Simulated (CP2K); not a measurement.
# IPEA1-xTB run of C3H4F4 (SMILES FCC(F)C(F)F)

What is the energy difference between two shapes of C3H4F4 at IPEA1-xTB? 

The calculation is run with CP2K 2026.2.

### 1 The structure to begin with

C3H4F4 has 11 atoms, charge 0, and is taken as a singlet. SMILES: `FCC(F)C(F)F`. Geometry: a rough force-field guess. This is one conformer, not always the lowest.

Bond lengths: F1–C2 1.348 Å, C2–C3 1.529 Å, C3–F4 1.378 Å, C3–C5 1.551 Å, C5–F6 1.338 Å, C5–F7 1.357 Å, C2–H8 1.111 Å, C2–H9 1.080 Å, C3–H10 1.128 Å, C5–H11 1.049 Å. Some angles: F1–C2–C3 107.7°, C2–C3–F4 110.6°, C2–C3–C5 111.1°, F4–C3–C5 110.4°, C3–C5–F6 110.3°, C3–C5–F7 109.0°, F6–C5–F7 106.6°, F1–C2–H8 108.8°, F1–C2–H9 112.6°, C3–C2–H8 107.2°.

### 2 A single-point energy at IPEA1-xTB

File calc.inp:

```
&FORCE_EVAL
  METHOD Quickstep
  &DFT
    CHARGE 0
    MULTIPLICITY 1
    &QS
      METHOD XTB
      EPS_DEFAULT 1.0E-10
      &XTB
        GFN_TYPE TBLITE
        &TBLITE
          METHOD IPEA1
        &END
        CHECK_ATOMIC_CHARGES F
      &END
    &END
    &POISSON
      PERIODIC NONE
      POISSON_SOLVER ANALYTIC
    &END
    &SCF
      SCF_GUESS ATOMIC
      EPS_SCF 1.0E-07
      MAX_SCF 150
      ADDED_MOS 2
      &DIAGONALIZATION
        ALGORITHM STANDARD
      &END
      &MIXING
        METHOD DIRECT_P_MIXING
        ALPHA 0.4
      &END
      &SMEAR ON
        METHOD FERMI_DIRAC
        ELECTRONIC_TEMPERATURE [K] 300
      &END
    &END
    &PRINT
      &MOMENTS
        PERIODIC F
        REFERENCE COM
        MAX_MOMENT 1
      &END
      &MO ON
        ENERGIES T
        OCCUPATION_NUMBERS T
        NDIGITS 6
        &EACH
          QS_SCF 0
        &END
        ADD_LAST NUMERIC
      &END
      &HIRSHFELD OFF
      &END
    &END
  &END
  &SUBSYS
    &CELL
      ABC [angstrom] 16.4 15.5 15
      PERIODIC NONE
    &END
    &COORD
      F     -0.872200     1.705800    -0.532400
      C     -1.242100     0.517700    -0.014900
      C     -0.145800    -0.495000    -0.348000
      F     -0.480300    -1.744700     0.125300
      C      1.222400    -0.046800     0.229700
      F      1.176100    -0.025800     1.566700
      F      2.166900    -0.960000    -0.112000
      H     -1.282600     0.605500     1.092100
      H     -2.209000     0.193300    -0.370700
      H     -0.059200    -0.593300    -1.468300
      H      1.551200     0.870400    -0.159300
    &END
    &TOPOLOGY
      &CENTER_COORDINATES
      &END
    &END
  &END
&END

&GLOBAL
  PROJECT calc
  RUN_TYPE ENERGY
  PRINT_LEVEL MEDIUM
&END
```

Run with:

```bash
$ OMP_NUM_THREADS=1 cp2k.psmp -i calc.inp > calc.out 2>&1
```

Standard output:

```text
CP2K| version string:                                       CP2K version 2026.2
[...]
 GLOBAL| Method name                                                        CP2K
[...]
 GLOBAL| Run type                                                         ENERGY
[...]
                             - Atoms:                                         11
[...]
                             - Spherical basis functions:                     43
[...]
 Number of electrons:                                                         44
[...]
  *** SCF run converged in    14 steps ***
[...]
  Fermi energy:                                                -0.26031181506250
[...]
 TB_DIPOLE| Moment [Debye]         -1.51541442       1.23261890      -1.14100993
 TB_DIPOLE| Derivative [a.u.]       0.00000000       0.00000000       0.00000000
[...]
 ENERGY| Total FORCE_EVAL ( QS ) energy [hartree]            -31.158490297961091
[...]
```

Run time: 0.82 s. Hardware: 1 thread of Intel Xeon 6975P-C (Granite Rapids), shared host; peak memory 0.19 GiB.

### 3 The distorted shape at the same level

File run.inp:

```
&GLOBAL
  PROJECT run
  RUN_TYPE ENERGY
  PRINT_LEVEL MEDIUM
&END

&FORCE_EVAL
  METHOD Quickstep
  &DFT
    &QS
      METHOD XTB
      EPS_DEFAULT 1.0E-10
      &XTB
        GFN_TYPE TBLITE
        &TBLITE
          METHOD IPEA1
        &END
        CHECK_ATOMIC_CHARGES F
      &END
    &END
    &POISSON
      PERIODIC NONE
      POISSON_SOLVER ANALYTIC
    &END
    &SCF
      SCF_GUESS ATOMIC
      EPS_SCF 1.0E-07
      MAX_SCF 150
      ADDED_MOS 2
      &DIAGONALIZATION
        ALGORITHM STANDARD
      &END
      &MIXING
        METHOD DIRECT_P_MIXING
        ALPHA 0.4
      &END
      &SMEAR ON
        METHOD FERMI_DIRAC
        ELECTRONIC_TEMPERATURE [K] 300
      &END
    &END
    &PRINT
      &MOMENTS
        PERIODIC F
        REFERENCE COM
        MAX_MOMENT 1
      &END
      &MO ON
        ENERGIES T
        OCCUPATION_NUMBERS T
        NDIGITS 6
        &EACH
          QS_SCF 0
        &END
        ADD_LAST NUMERIC
      &END
      &HIRSHFELD OFF
      &END
    &END
  &END
  &SUBSYS
    &CELL
      ABC 16.5 15.6 14.9
      PERIODIC NONE
    &END
    &COORD
      F     -0.853567     1.750211    -0.508804
      C     -1.224709     0.551162    -0.015767
      C     -0.092022    -0.447159    -0.356382
      F     -0.477008    -1.815424     0.199788
      C      1.186842    -0.033733     0.218537
      F      1.184350    -0.081686     1.521540
      F      2.251947    -0.883311    -0.102355
      H     -1.315118     0.547498     1.091921
      H     -2.205532     0.211928    -0.413278
      H     -0.138680    -0.598992    -1.411050
      H      1.584876     0.938994    -0.175466
    &END
    &TOPOLOGY
      &CENTER_COORDINATES
      &END
    &END
  &END
&END
```

Run with:

```bash
$ OMP_NUM_THREADS=1 cp2k.psmp -i run.inp > run.out 2>&1
```

Standard output:

```text
CP2K| version string:                                       CP2K version 2026.2
[...]
 GLOBAL| Method name                                                        CP2K
[...]
 GLOBAL| Run type                                                         ENERGY
[...]
                             - Atoms:                                         11
[...]
                             - Spherical basis functions:                     43
[...]
 Number of electrons:                                                         44
[...]
  *** SCF run converged in    15 steps ***
[...]
  Fermi energy:                                                -0.26461661809399
[...]
 TB_DIPOLE| Moment [Debye]         -1.68500244       1.86980480      -1.22384803
 TB_DIPOLE| Derivative [a.u.]       0.00000000       0.00000000       0.00000000
[...]
 ENERGY| Total FORCE_EVAL ( QS ) energy [hartree]            -31.137200997345346
[...]
```

Wall time 0.82 s (1 thread of Intel Xeon 6975P-C (Granite Rapids), shared host); peak memory 0.19 GiB.

### 4 What came out

Level: IPEA1-xTB.

| quantity | value |
| --- | --- |
| first shape: total energy | -31.15849 Eh |
| first shape: dipole moment (from atomic charges alone) | 2.26 D |
| first shape: HOMO energy | -13.30 eV |
| first shape: LUMO energy | -6.21 eV |
| first shape: HOMO–LUMO gap | 7.10 eV |
| distorted shape: total energy | -31.13720 Eh |
| distorted shape: dipole moment (from atomic charges alone) | 2.80 D |
| distorted shape: HOMO energy | -13.64 eV |
| distorted shape: LUMO energy | -6.32 eV |
| distorted shape: HOMO–LUMO gap | 7.32 eV |
| energy change with the atoms displaced | 0.579 eV |

With the atoms displaced the energy rises by 0.58 eV (55.9 kJ/mol). The first shape isn't relaxed at this level, so the change isn't measured from a minimum. The dipole (first shape) comes from point charges on the atoms alone, without atomic dipoles, so it is partial. The dipole (distorted shape) comes from point charges on the atoms alone, without atomic dipoles, so it is partial.
